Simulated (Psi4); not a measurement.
# QCISD/LANL2DZ (core potential, Cartesian functions) run of CdH2 (SMILES [H][Cd][H])

What is the energy change on altering one bond length of CdH2 at QCISD/LANL2DZ (core potential, Cartesian functions)? 

Program for the calculation: Psi4 1.11.

2 further runs of the same task are left out: 1 that didn't finish, 1 set aside as unsound or not needed.

## 1. The molecule

CdH2: 3 atoms, total charge 0, spin state singlet. As SMILES, `[H][Cd][H]`. The shape comes from GFN2-xTB, which is rough for such elements, and wasn't checked as a minimum.

Bond lengths: Cd1–H2 1.657 Å, Cd1–H3 1.658 Å. Angles: H2–Cd1–H3 180.0°.

## 2. Energy and forces at QCISD/LANL2DZ (core potential, Cartesian functions)

Input file job.json:

```json
{
 "schema_name": "qcschema_input",
 "schema_version": 1,
 "molecule": {
  "schema_name": "qcschema_molecule",
  "schema_version": 2,
  "symbols": ["Cd", "H", "H"],
  "geometry": [0.00049133, 0.00028346, 0.00096376, -0.03297572, -0.0406858, 3.13157854, 0.03248439, 0.04040234, -3.13254231],
  "molecular_charge": 0,
  "molecular_multiplicity": 1
 },
 "driver": "gradient",
 "model": {
  "method": "qcisd",
  "basis": "LANL2DZ"
 },
 "keywords": {
  "reference": "rhf",
  "scf_type": "pk"
 }
}
```

The run is started by

```console
$ psi4 --qcschema job.json -n 1 --memory 1600MB
```

stdout:

```text
[...]
    !!!  WARNING: ECP capability is in beta. Please check occupations closely.  !!!
[...]
  Running in cs symmetry.
[...]
  Nuclear repulsion =    7.821245763945258
[...]
  Multiplicity = 1
[...]
  Nalpha       = 7
  Nbeta        = 7
[...]
    Number of basis functions: 24
[...]
   @RHF iter   1:   -47.66311862428251   -6.60366e-01   4.68805e-03 ADIIS/DIIS
[...]
      * MP2 total energy:                    -47.768892734864
[...]
      * MP3 total energy:                    -47.777376101574
[...]
      * QCISD total energy:                  -47.785360062716
[...]
   @RHF iter  10:   -47.67194652996151    7.10543e-15   7.73366e-11 DIIS
[...]
    Orbital Energies [Eh]
    ---------------------
    Doubly Occupied:
       1Ap    -0.789969     2Ap    -0.760250     1App   -0.760250
       3Ap    -0.757960     2App   -0.757960     4Ap    -0.438748
       5Ap    -0.388635
[...]
  @RHF Final Energy:   -47.67194652996151
   => Energetics <=
    Nuclear Repulsion Energy =              7.8124624117490509
    One-Electron Energy =                -101.6612724436151041
    Two-Electron Energy =                  46.1768635019045419
    Total Energy =                        -47.6719465299615095
[...]
 Multipole Moments:
 ------------------------------------------------------------------------------------
     Multipole            Electronic (a.u.)      Nuclear  (a.u.)        Total (a.u.)
 ------------------------------------------------------------------------------------
 L = 1.  Multiply by 2.5417464519 to convert [e a0] to [Debye]
 Dipole X            :         -0.0021051            0.0014945           -0.0006106
 Dipole Y            :          0.0037822           -0.0025394            0.0012428
 Dipole Z            :          0.0000000            0.0000000            0.0000000
 Magnitude           :                                                    0.0013847
[...]
      * MP2 total energy:                    -47.768997222552
[...]
      * MP3 total energy:                    -47.777490916988
[...]
      * QCISD total energy:                  -47.785619429224
[...]
```

The result, in JSON:

```text
{
 "driver": "gradient",
 "model": {
  "method": "qcisd",
  "basis": "LANL2DZ"
 },
 "success": true,
 "return_result": [-8.171835671915614e-06, 0.00042396993215120383, 0.0, -0.0002827666568255511, -0.018621347520358295, 0.0, 0.00029093849249783486, 0.01819737758820709, 0.0],
 "properties": {
  "calcinfo_nbasis": 24,
  "calcinfo_nmo": 24,
  "calcinfo_nalpha": 7,
  "calcinfo_nbeta": 7,
  "calcinfo_natom": 3,
  "nuclear_repulsion_energy": 30.80613135415051,
  "return_energy": -47.785491621705404,
  "return_gradient": [-8.171835671915614e-06, 0.00042396993215120383, 0.0, -0.0002827666568255511, -0.018621347520358295, 0.0, 0.00029093849249783486, 0.01819737758820709, 0.0],
  "mp2_same_spin_correlation_energy": -0.021809741816049128,
  "mp2_opposite_spin_correlation_energy": -0.07524542195142755,
  "mp2_singles_energy": 0.0,
  "mp2_doubles_energy": -0.09705516376747668,
  "mp2_correlation_energy": -0.09705516376747668,
  "mp2_total_energy": -47.768892734864394
 }
}
```

Wall time 4.8 s (1 thread of Intel Xeon 6975P-C (Granite Rapids), shared host); peak memory 0.2 GiB.

## 3. The distorted shape at the same level

Input file calc.py:

```python
import psi4

psi4.set_memory('1600 MB')
psi4.set_num_threads(1)
psi4.core.set_output_file('run.log', False)

geom = psi4.geometry("""
0 1
Cd    -0.04749827    -0.05989487     4.70121152
H     -0.08096532    -0.10086413     7.83182630
H      0.03248439     0.04040234    -3.13254231
units au
""")

psi4.set_options(dict(basis='LANL2DZ', reference='rhf', scf_type='pk'))

e, wfn = psi4.gradient('qcisd', molecule=geom, return_wfn=True)
print('gradient / Eh bohr^-1')
print(e.np.round(6))
print(f'energy = {wfn.energy():.10f} Eh')
```

The run is started by

```console
$ python calc.py
```

run.log:

```text
[...]
    !!!  WARNING: ECP capability is in beta. Please check occupations closely.  !!!
[...]
  Running in cs symmetry.
[...]
  Nuclear repulsion =    5.455385177506527
[...]
  Multiplicity = 1
[...]
  Nalpha       = 7
  Nbeta        = 7
[...]
    Number of basis functions: 24
[...]
   @RHF iter   1:   -47.41476302220192   -4.66475e-01   7.51832e-03 ADIIS/DIIS
[...]
      * MP2 total energy:                    -47.613913391049
[...]
      * MP3 total energy:                    -47.645828809220
[...]
      * QCISD total energy:                  -47.678514788134
[...]
   @RHF iter  12:   -47.48615437638687    3.55271e-14   5.77695e-11 DIIS
[...]
    Orbital Energies [Eh]
    ---------------------
    Doubly Occupied:
       1Ap    -0.833864     1App   -0.819410     2Ap    -0.819410
       3Ap    -0.818468     2App   -0.818468     4Ap    -0.464754
       5Ap    -0.237201
[...]
  @RHF Final Energy:   -47.48615437638687
   => Energetics <=
    Nuclear Repulsion Energy =              5.4503324947634502
    One-Electron Energy =                 -96.2498256480506313
    Two-Electron Energy =                  43.3133387769003164
    Total Energy =                        -47.4861543763868710
[...]
 Multipole Moments:
 ------------------------------------------------------------------------------------
     Multipole            Electronic (a.u.)      Nuclear  (a.u.)        Total (a.u.)
 ------------------------------------------------------------------------------------
 L = 1.  Multiply by 2.5417464519 to convert [e a0] to [Debye]
 Dipole X            :          0.0880169           -0.0616675            0.0263494
 Dipole Y            :          5.8793852           -4.1307479            1.7486373
 Dipole Z            :          0.0000000            0.0000000            0.0000000
 Magnitude           :                                                    1.7488358
[...]
      * MP2 total energy:                    -47.613955005053
[...]
      * MP3 total energy:                    -47.645927571018
[...]
      * QCISD total energy:                  -47.678693621553
[...]
```

On the terminal:

```text
gradient / Eh bohr^-1
[[ 5.3000e-04  3.3620e-02  0.0000e+00]
 [-4.6700e-04 -2.9503e-02  0.0000e+00]
 [-6.3000e-05 -4.1170e-03  0.0000e+00]]
energy = -47.6786050699 Eh
```

Run time: 5.1 s. Hardware: 1 thread of Intel Xeon 6975P-C (Granite Rapids), shared host; peak memory 0.19 GiB.

## 4. Results

At QCISD/LANL2DZ (core potential, Cartesian functions):

| quantity | value |
| --- | --- |
| first shape: total energy | -47.78549 Eh |
| first shape: correlation energy | -113.7 mEh |
| first shape: T1 diagnostic | 0.014 |
| first shape: largest force on an atom | 0.958 eV/Å |
| distorted shape: total energy | -47.67861 Eh |
| distorted shape: correlation energy | -192.4 mEh |
| distorted shape: T1 diagnostic | 0.068 |
| distorted shape: largest force on an atom | 1.729 eV/Å |
| energy change with the Cd1–H3 bond stretched from 1.658 to 4.146 Å | 2.909 eV |

One bond (distorted shape) is far stretched, which a spin-restricted single reference describes badly; a broken-symmetry solution may lie lower. With the Cd1–H3 bond stretched from 1.658 to 4.146 Å the energy rises by 2.91 eV (67 kcal/mol). The first shape isn't relaxed at this level, so the change isn't measured from a minimum. A restricted reference can't describe the breaking bond well at this length. The largest force (first shape) is 0.96 eV/Å: the shape isn't a stationary point for this species at this level. The T1 diagnostic (distorted shape) of 0.068 is above the customary mark for such species, so a single reference may not serve.
